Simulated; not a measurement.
# CsW2: a trial structure relaxed, part 2 of 3

Aim: relax CsW2 from this start, fluorite type (Fm-3m, No. 225), and see where it ends.

DFT PBE, scalar-relativistic, plane waves, PAW. The steps go on from the part before.

## 4. Rough relaxation on the coarse mesh

input.yaml

```yaml
crystal:
  lattice:
    - [0.0, 3.1845813102, 3.1845813102]
    - [3.1845813102, 0.0, 3.1845813102]
    - [3.1845813102, 3.1845813102, 0.0]
  atoms:
    - { symbol: Cs, position: [0.0, 0.0, 0.0] }
    - { symbol: W, position: [0.25, 0.25, 0.25] }
    - { symbol: W, position: [0.75, 0.75, 0.75] }
basis:
  ecutwfc: 420
kpoints:
  mp_grid: { grid: [6, 6, 6] }
hamiltonian:
  xc: pbe
scf:
  occupations: { method: gaussian, width: 0.1 }
  lower_state_search: "off"
output:
  forces: true
  stress: true
  eigenvalues: true
relax:
  adjacent_minimum: "off"
  f_tol: 0.04
  max_steps: 70
  cell: { stress_tol: 0.4 }
```

The run is started by

```console
dft run input.yaml --threads 1 --pin off --max-ram 2560MiB --backend cpu --events-out ev --progress --plain --runs-dir out
```

Output:

```text
Warning: RAYON_NUM_THREADS=1 ignored (pool sized by the plan → 1); use --threads N
Engine: dft, x86_64-unknown-linux-gnu
Pseudopotentials: kind: paw
Pseudopotential: Cs, paw, valence charge 9, recommended cutoff 420 eV (normal), Cs.paw
Pseudopotential: W, paw, valence charge 14, recommended cutoff 420 eV (normal), W.paw
Functional definition: PBE
  parameter kappa = 0.804
  parameter beta = 0.06672455060314922
  exchange = pbe_x(kappa = kappa, mu = beta*pi^2/3)
  correlation = pbe_c(beta = beta)
Crystal: 3 atoms, lattice volume = 64.593 Å³
Basis set: ecut = 420 eV, 1243 PW (Γ), exchange–correlation on 64×64×64 points (8 copies of the dense FFT grid, shifted against one another)
Bands: 23, of which v1, the nominal top of the filled ones, is band 19 counted from 1 (18 counted from 0)
Symmetry: 48 space group operations
Space group: Fm-3m (ITA 225), of the structure as read, at distance tolerance 4.0e-5 Å
k-points: 16 of 216
Non-local potential: Cs, projectors of the file, l = 0: 3, l = 1: 2, l = 2: 2, l = 3: 2
Non-local potential: W, projectors of the file, l = 0: 3, l = 1: 2, l = 2: 2, l = 3: 1
PAW form: soft (Blöchl's): semilocal exchange-correlation on the pseudo side does not see the compensation charge
PAW one-centre angular grid: Cs, 194 points (default); XC on 64 Gauss nodes
PAW one-centre angular grid: W, 590 points (default); XC on 64 Gauss nodes
Initial density: superposition of atomic densities (neutral atoms: chi_scale 0, normalization atom), corrected by the library's trained network
Initial wavefunctions: pseudopotential atomic-orbital guess
Functional: x = pbe(κ = 0.804, μ = 0.2195149727645171), c = pbe(β = 0.06672455060314922)
SCF iter   1: F=—  HF=-26429.292145 eV  |F-HF|=—  |Δ(HF+E_count)|=         —  Δρ=3.03e-2  dr2=5.06e-1  ethr=1.77e-3  ⟨swp⟩=5.7  Hψ=1738  notcnv=0
preconditioner: auto → Kerker (q_TF=auto, 2.486 Å⁻¹)  [metal: Δε(μ)=0.078 eV  Ē_g=5.941 eV  σ=0.100 eV  W_gap=0.37  n_scr=14 (ndim 8)  ℏωp=20.1 eV  f_vac=0.004  D(μ)=5.77/eV (n_scr^D=64)]
SCF iter   2: F=—  HF=-26429.220307 eV  |F-HF|=—  |Δ(HF+E_count)|=   7.18e-2  Δρ=1.78e-2  dr2=1.77e-1  ethr=1.37e-3  ⟨swp⟩=1.8  Hψ=535  notcnv=0  defer=1
SCF iter   3: F=—  HF=-26429.184225 eV  |F-HF|=—  |Δ(HF+E_count)|=   3.61e-2  Δρ=2.03e-3  dr2=3.35e-3  ethr=4.79e-4  ⟨swp⟩=2.0  Hψ=550  notcnv=0  defer=3
SCF iter   4: F=—  HF=-26429.183508 eV  |F-HF|=—  |Δ(HF+E_count)|=   7.17e-4  Δρ=4.85e-4  dr2=3.41e-4  ethr=9.05e-6  ⟨swp⟩=2.6  Hψ=624  notcnv=0  defer=3
SCF iter   5: F=—  HF=-26429.183432 eV  |F-HF|=—  |Δ(HF+E_count)|=   7.61e-5  Δρ=2.02e-4  dr2=4.48e-5  ethr=9.21e-7  ⟨swp⟩=2.0  Hψ=505  notcnv=0  defer=3
SCF iter   6: F=—  HF=-26429.183422 eV  |F-HF|=—  |Δ(HF+E_count)|=   1.01e-5  Δρ=5.83e-5  dr2=3.80e-6  ethr=1.21e-7  ⟨swp⟩=2.1  Hψ=472  notcnv=0  defer=5
SCF iter   7: F=—  HF=-26429.183423 eV  |F-HF|=—  |Δ(HF+E_count)|=   1.14e-6  Δρ=1.40e-5  dr2=1.65e-7  ethr=1.03e-8  ⟨swp⟩=2.1  Hψ=451  notcnv=0  defer=5
SCF iter   8: F=-26429.183423 eV  HF=-26429.183423 eV  |F-HF|=6.88e-10  |Δ(HF+E_count)|=   1.11e-7  Δρ=1.54e-6  dr2=1.34e-9  ethr=2.70e-10  ⟨swp⟩=6.6  Hψ=1435  notcnv=0
SCF 1 converged in 8 iterations: F = -26429.183423 eV  dr2 = 1.34e-9
relax step   1: F+E_penalty+E_count = -26429.18342297 eV  Δ(F+E_penalty+E_count) = +0.000e0 eV  max|allowed force component| = 4.626e-17 eV/Å  Δτ_max = 0.0000 Å  P = -0.951 GPa  Ω = 64.593 Å³  (8 SCF iters, dr2 threshold 1.00e-7 eV, accepted)
Crystal: 3 atoms, lattice volume = 63.178 Å³
Initial density: handed on by an earlier stage of this run
Initial wavefunctions: those handed on with the density
iter 1 solved again at ethr=1.59e-5 eV; its pass at ethr=3.10e-3 eV (dr2=5.88e-3 eV) is discarded
SCF iter   1: F=—  HF=-26429.185296 eV  |F-HF|=—  |Δ(HF+E_count)|=         —  Δρ=2.32e-3  dr2=5.79e-3  ethr=1.59e-5  ⟨swp⟩=1.4  Hψ=1976  notcnv=0
preconditioner: auto → Kerker (q_TF=auto, 2.496 Å⁻¹)  [metal: Δε(μ)=0.047 eV  Ē_g=5.902 eV  σ=0.100 eV  W_gap=0.26  n_scr=14 (ndim 8)  ℏωp=20.4 eV  f_vac=0.000  D(μ)=6.32/eV (n_scr^D=64)]
SCF iter   2: F=—  HF=-26429.184192 eV  |F-HF|=—  |Δ(HF+E_count)|=   1.10e-3  Δρ=1.29e-3  dr2=1.85e-3  ethr=1.56e-5  ⟨swp⟩=1.0  Hψ=368  notcnv=0
SCF iter   3: F=—  HF=-26429.183563 eV  |F-HF|=—  |Δ(HF+E_count)|=   6.30e-4  Δρ=1.97e-4  dr2=2.57e-5  ethr=5.01e-6  ⟨swp⟩=2.1  Hψ=518  notcnv=0
SCF iter   4: F=—  HF=-26429.183548 eV  |F-HF|=—  |Δ(HF+E_count)|=   1.43e-5  Δρ=4.11e-5  dr2=1.76e-6  ethr=6.95e-8  ⟨swp⟩=2.3  Hψ=543  notcnv=0
iter 5 did not close the SCF: its close was put off for the readings that it lacked (scf_convergence_deferred on its scf_iter line)
SCF iter   5: F=-26429.183549 eV  HF=-26429.183549 eV  |F-HF|=1.72e-9  |Δ(HF+E_count)|=   3.70e-7  Δρ=1.47e-5  dr2=2.90e-7  ethr=4.75e-9  ⟨swp⟩=2.0  Hψ=438  notcnv=0
SCF iter   6: F=-26429.183549 eV  HF=-26429.183549 eV  |F-HF|=1.06e-9  |Δ(HF+E_count)|=   4.12e-8  Δρ=3.03e-6  dr2=8.90e-9  ethr=7.83e-10  ⟨swp⟩=2.9  Hψ=1312  notcnv=0
SCF 2 converged in 6 iterations: F = -26429.183549 eV  dr2 = 8.90e-9
relax step   2: F+E_penalty+E_count = -26429.18354880 eV  Δ(F+E_penalty+E_count) = -1.258e-4 eV  max|allowed force component| = 2.159e-16 eV/Å  Δτ_max = 0.0000 Å  P = +1.033 GPa  Ω = 63.178 Å³  energy of the carried Pulay correction = +2.535e-4 eV  (6 SCF iters, dr2 threshold 3.00e-7 eV, rejected (line search))
Crystal: 3 atoms, lattice volume = 63.907 Å³
iter 1 solved again at ethr=4.47e-6 eV; its pass at ethr=3.10e-3 eV (dr2=1.66e-3 eV) is discarded
SCF iter   1: F=—  HF=-26429.186151 eV  |F-HF|=—  |Δ(HF+E_count)|=         —  Δρ=1.23e-3  dr2=1.64e-3  ethr=4.47e-6  ⟨swp⟩=2.0  Hψ=1850  notcnv=0
preconditioner: auto → Kerker (q_TF=auto, 2.491 Å⁻¹)  [metal: Δε(μ)=0.050 eV  Ē_g=5.845 eV  σ=0.100 eV  W_gap=0.27  n_scr=14 (ndim 8)  ℏωp=20.2 eV  f_vac=0.000  D(μ)=6.53/eV (n_scr^D=64)]
SCF iter   2: F=—  HF=-26429.185845 eV  |F-HF|=—  |Δ(HF+E_count)|=   3.06e-4  Δρ=6.73e-4  dr2=5.09e-4  ethr=4.44e-6  ⟨swp⟩=1.0  Hψ=368  notcnv=0
SCF iter   3: F=—  HF=-26429.185667 eV  |F-HF|=—  |Δ(HF+E_count)|=   1.78e-4  Δρ=1.06e-4  dr2=9.53e-6  ethr=1.37e-6  ⟨swp⟩=2.0  Hψ=514  notcnv=0
SCF iter   4: F=—  HF=-26429.185660 eV  |F-HF|=—  |Δ(HF+E_count)|=   6.73e-6  Δρ=2.56e-5  dr2=5.71e-7  ethr=2.58e-8  ⟨swp⟩=2.0  Hψ=528  notcnv=0
SCF iter   5: F=—  HF=-26429.185660 eV  |F-HF|=—  |Δ(HF+E_count)|=   5.27e-7  Δρ=8.69e-6  dr2=1.02e-7  ethr=1.54e-9  ⟨swp⟩=2.0  Hψ=485  notcnv=0
SCF iter   6: F=—  HF=-26429.185660 eV  |F-HF|=—  |Δ(HF+E_count)|=   1.43e-8  Δρ=1.73e-6  dr2=3.98e-9  ethr=2.77e-10  ⟨swp⟩=2.0  Hψ=481  notcnv=0
SCF iter   7: F=-26429.185660 eV  HF=-26429.185660 eV  |F-HF|=2.55e-11  |Δ(HF+E_count)|=  2.11e-10  Δρ=4.64e-7  dr2=1.59e-10  ethr=5.19e-12  ⟨swp⟩=4.6  Hψ=1192  notcnv=0
SCF 3 converged in 7 iterations: F = -26429.185660 eV  dr2 = 1.59e-10
relax step   3: F+E_penalty+E_count = -26429.18565983 eV  Δ(F+E_penalty+E_count) = -2.237e-3 eV  max|allowed force component| = 1.820e-16 eV/Å  Δτ_max = 0.0000 Å  P = -0.028 GPa  Ω = 63.907 Å³  energy of the carried Pulay correction = +1.222e-4 eV  (7 SCF iters, accepted)
Basis set: ecut = 420 eV, 1243 PW (Γ), exchange–correlation on 60×60×60 points (8 copies of the dense FFT grid, shifted against one another)
Initial wavefunctions: pseudopotential atomic-orbital guess (no wavefunctions were taken with the density)
iter 1 solved again at ethr=9.30e-8 eV; its pass at ethr=3.10e-3 eV (dr2=3.44e-5 eV) is discarded
SCF iter   1: F=—  HF=-26429.185529 eV  |F-HF|=—  |Δ(HF+E_count)|=         —  Δρ=2.22e-5  dr2=4.62e-8  ethr=9.30e-8  ⟨swp⟩=3.8  Hψ=2770  notcnv=0
preconditioner: auto → Kerker (q_TF=auto, 2.491 Å⁻¹)  [metal: Δε(μ)=0.046 eV  Ē_g=5.836 eV  σ=0.100 eV  W_gap=0.24  n_scr=14 (ndim 8)  ℏωp=20.2 eV  f_vac=0.000  D(μ)=6.54/eV (n_scr^D=64)]
SCF iter   2: F=—  HF=-26429.185519 eV  |F-HF|=—  |Δ(HF+E_count)|=   9.59e-6  Δρ=1.16e-5  dr2=1.22e-8  ethr=1.25e-10  ⟨swp⟩=2.7  Hψ=703  notcnv=0
iter 3 did not close the SCF: its close was put off for the readings that it lacked (scf_convergence_deferred on its scf_iter line)
SCF iter   3: F=-26429.185519 eV  HF=-26429.185519 eV  |F-HF|=1.09e-11  |Δ(HF+E_count)|=   5.09e-9  Δρ=6.35e-7  dr2=1.03e-10  ethr=3.30e-11  ⟨swp⟩=2.5  Hψ=581  notcnv=0
iter 4 did not close the SCF: its close was put off for the readings that it lacked (scf_convergence_deferred on its scf_iter line)
SCF iter   4: F=-26429.185519 eV  HF=-26429.185519 eV  |F-HF|=7.28e-12  |Δ(HF+E_count)|=  1.09e-11  Δρ=1.24e-7  dr2=9.72e-12  ethr=1.00e-12  ⟨swp⟩=1.1  Hψ=369  notcnv=0
iter 5 did not close the SCF: its close was put off for the readings that it lacked (scf_convergence_deferred on its scf_iter line)
SCF iter   5: F=-26429.185519 eV  HF=-26429.185519 eV  |F-HF|=3.64e-12  |Δ(HF+E_count)|=  7.28e-12  Δρ=1.57e-8  dr2=1.24e-13  ethr=1.00e-12  ⟨swp⟩=1.0  Hψ=368  notcnv=0
iter 6 did not close the SCF: its close was put off for the readings that it lacked (scf_convergence_deferred on its scf_iter line)
SCF iter   6: F=-26429.185519 eV  HF=-26429.185519 eV  |F-HF|=3.64e-12  |Δ(HF+E_count)|=  7.28e-12  Δρ=3.56e-9  dr2=1.06e-14  ethr=1.00e-12  ⟨swp⟩=1.0  Hψ=368  notcnv=0
SCF iter   7: F=-26429.185519 eV  HF=-26429.185519 eV  |F-HF|=1.09e-11  |Δ(HF+E_count)|=  3.64e-12  Δρ=1.19e-9  dr2=1.51e-15  ethr=1.00e-12  ⟨swp⟩=1.9  Hψ=814  notcnv=0
SCF 4 converged in 7 iterations: F = -26429.185519 eV  dr2 = 1.51e-15
relax step   4: F+E_penalty+E_count = -26429.18551894 eV  Δ(F+E_penalty+E_count) = +1.409e-4 eV  max|allowed force component| = 1.912e-16 eV/Å  Δτ_max = 0.0000 Å  P = -0.028 GPa  Ω = 63.907 Å³  stress off target by 2.84e-2 GPa  SCF on the basis re-selected at this cell (its energy is not comparable with the rows above)  (7 SCF iters)
basis re-selected at this cell: Δ(F+E_penalty+E_count) = +1.409e-4 eV, ΔP = +0.000 GPa vs the last step (what re-selecting the basis moved, of the pressure what is left beyond the Pulay correction that the steps carried, after the strain that the cell walked since its last selection, with what the two solves' SCF thresholds leave and, on support functions, any second-order correction that the steps lacked; it is no measure of the basis error at this ecutwfc). The dense FFT grid was sized anew with the basis: this SCF ran on 30×30×30 points, the steps before it on 32×32×32, so part of this shift can come from that change (see relax.cell in the input reference). This SCF's stress stands 2.84e-2 GPa from its target on what of the cell is left free (relax.cell.stress_tol is 4.00e-1 GPa) and its largest allowed force component is 1.91e-16 eV/Å (relax.f_tol is 4.00e-2 eV/Å): within both
SCF converged after 7 iterations
Free energy (F): -26429.185519 eV
Harris-Foulkes:  -26429.185519 eV  (|F-HF|=1.09e-11)
Internal energy: -26429.152824 eV  (E = F + TS)
E sigma→0 (E₀):  -26429.169172 eV
Entropy (-TS):   -0.032695 eV (-10.898 meV/atom)
Fermi energy:    16.266030 eV
--- Per-component energies (eV) ---
  E_band       = -283.304517
  E_kinetic    = 1050.079002
  E_local      = -1932.569597  (includes V_loc(G=0)·N_el)
  E_nonlocal   = 39.871961
  E_hartree    = 718.027656
  E_xc         = -707.270496
  E_vxc        = -604.094959  (∫ρ·V_xc dr)
  E_paw        = -22193.950581  (= ΣΔE_a)
  E_vpaw       = -272.646112  (= ΣTr[D̂ρ^β])
  E_aug_tail   = -0.000125  (compensation charges beyond the density's cutoff)
  E_ewald      = -3403.340644
  E_smearing   = -0.032695  (= −TS)
  E_closure    = -0.000000  (closes the sum)
  Σ components = -26429.185519   (vs F -26429.185519, Δ=0.00e0)
--- Forces (eV/Å), atoms counted from 1 ---
  atom   1  Cs     0.00000000     0.00000000    -0.00000000
  atom   2  W     -0.00000000    -0.00000000    -0.00000000
  atom   3  W      0.00000000     0.00000000     0.00000000
  max |Σ_I F_I| component: 3.70e-17 eV/Å
--- Stress (GPa, compression-positive) ---
       -0.028358       0.000000       0.000000
        0.000000      -0.028358      -0.000000
        0.000000      -0.000000      -0.028358
  P = ⅓ Tr σ = -0.0284 GPa (-0.284 kbar)
--- Band table (eV; the first three rows and the last of 16) ---
  k-point 0: bands = ["-57.6206", "-57.5947", "-21.9918", "-21.9918", "-21.9918", "-21.8208", "-21.8208", "-21.8208", "-6.7050", "5.7054", "5.7054", "5.7054", "12.0978", "12.7827", "12.7827", "16.8849", "16.8849", "16.8849", "17.2940", "17.2940", "17.2940", "19.3688", "19.3688"]
  k-point 1: bands = ["-57.6188", "-57.5964", "-21.9841", "-21.9811", "-21.9811", "-21.8369", "-21.8329", "-21.8329", "-6.6496", "5.5445", "5.7574", "5.7574", "12.8236", "12.9964", "12.9964", "15.6325", "16.1804", "16.1804", "17.6530", "17.7427", "17.7427", "18.1222", "18.1222"]
  k-point 2: bands = ["-57.6140", "-57.6011", "-21.9614", "-21.9514", "-21.9514", "-21.8763", "-21.8655", "-21.8655", "-6.5387", "5.3141", "5.8645", "5.8645", "13.6213", "13.6213", "13.7829", "15.3105", "15.4281", "15.4281", "15.8609", "16.4687", "16.4687", "18.4929", "18.4929"]
  k-point 15: bands = ["-57.6096", "-57.6053", "-22.0594", "-22.0320", "-21.9684", "-21.8548", "-21.7925", "-21.7830", "-6.4159", "5.1444", "5.7650", "6.1024", "12.9367", "13.0536", "13.7101", "15.0028", "15.7353", "15.7676", "15.8616", "17.1980", "17.5373", "18.5848", "19.0691"]
--- Relaxed structure (3 steps of the walk, 2 accepted, 1 SCFs on fresh bases) ---
  F+E_penalty+E_count = -26429.18551894 eV   max|allowed force component| = 1.912e-16 eV/Å   (the final SCF, on the basis selected at the relaxed cell)
  cell:  # Å, volume = 63.9071 Å³
    - [-2.038148813158236e-34, 3.173264756585346, 3.173264756585346]
    - [3.173264756585346, 4.585834829606032e-34, 3.173264756585346]
    - [3.173264756585346, 3.173264756585346, 4.585834829606032e-34]
  atoms:
    - { symbol: Cs, position: [4.493755396365944e-35, 1.9318948432975087e-35, -7.559588517251121e-36] }
    - { symbol: W, position: [0.25, 0.25, 0.25] }
    - { symbol: W, position: [0.7500000000000001, 0.7500000000000001, 0.7500000000000001] }
```

It took 7.1 s on 1 thread of Intel Xeon Platinum 8375C at 2.90GHz (Ice Lake), shared host; peak memory 0.4 GiB.

The steps of the relaxation:

| step | energy from step 1 (eV/cell) | largest force component (eV/Å) | pressure (GPa) | volume (Å³) |
| --- | --- | --- | --- | --- |
| 1 | 0.0000 | 0.0000 | -0.95 | 64.59 |
| 2 | -0.0001 | 0.0000 | 1.03 | 63.18 |
| 3 | -0.0022 | 0.0000 | -0.03 | 63.91 |
| 4 | -0.0021 | 0.0000 | -0.03 | 63.91 |

Step 1 is the start. Step 4 repeats the geometry before it on a plane-wave basis chosen anew for that cell, so its energy need not be comparable with the rows above. Step 2 was tried and not accepted.

Lengths and angles in the start's conventional setting:

|  | before | after | change |
| --- | --- | --- | --- |
| a (Å) | 6.369 | 6.347 | -0.4 % |
| b (Å) | 6.369 | 6.347 | -0.4 % |
| c (Å) | 6.369 | 6.347 | -0.4 % |
| volume (Å³/atom) | 21.53 | 21.30 | -1.1 % |
| shortest distance (Å) | 2.758 | 2.748 | -0.4 % |
| space group (0.01 Å) | Fm-3m | Fm-3m | same |

Forces and stress were held to the start's 48 operations: a distortion of lower symmetry was not tested.

(Part 2 of 3 ends here.)
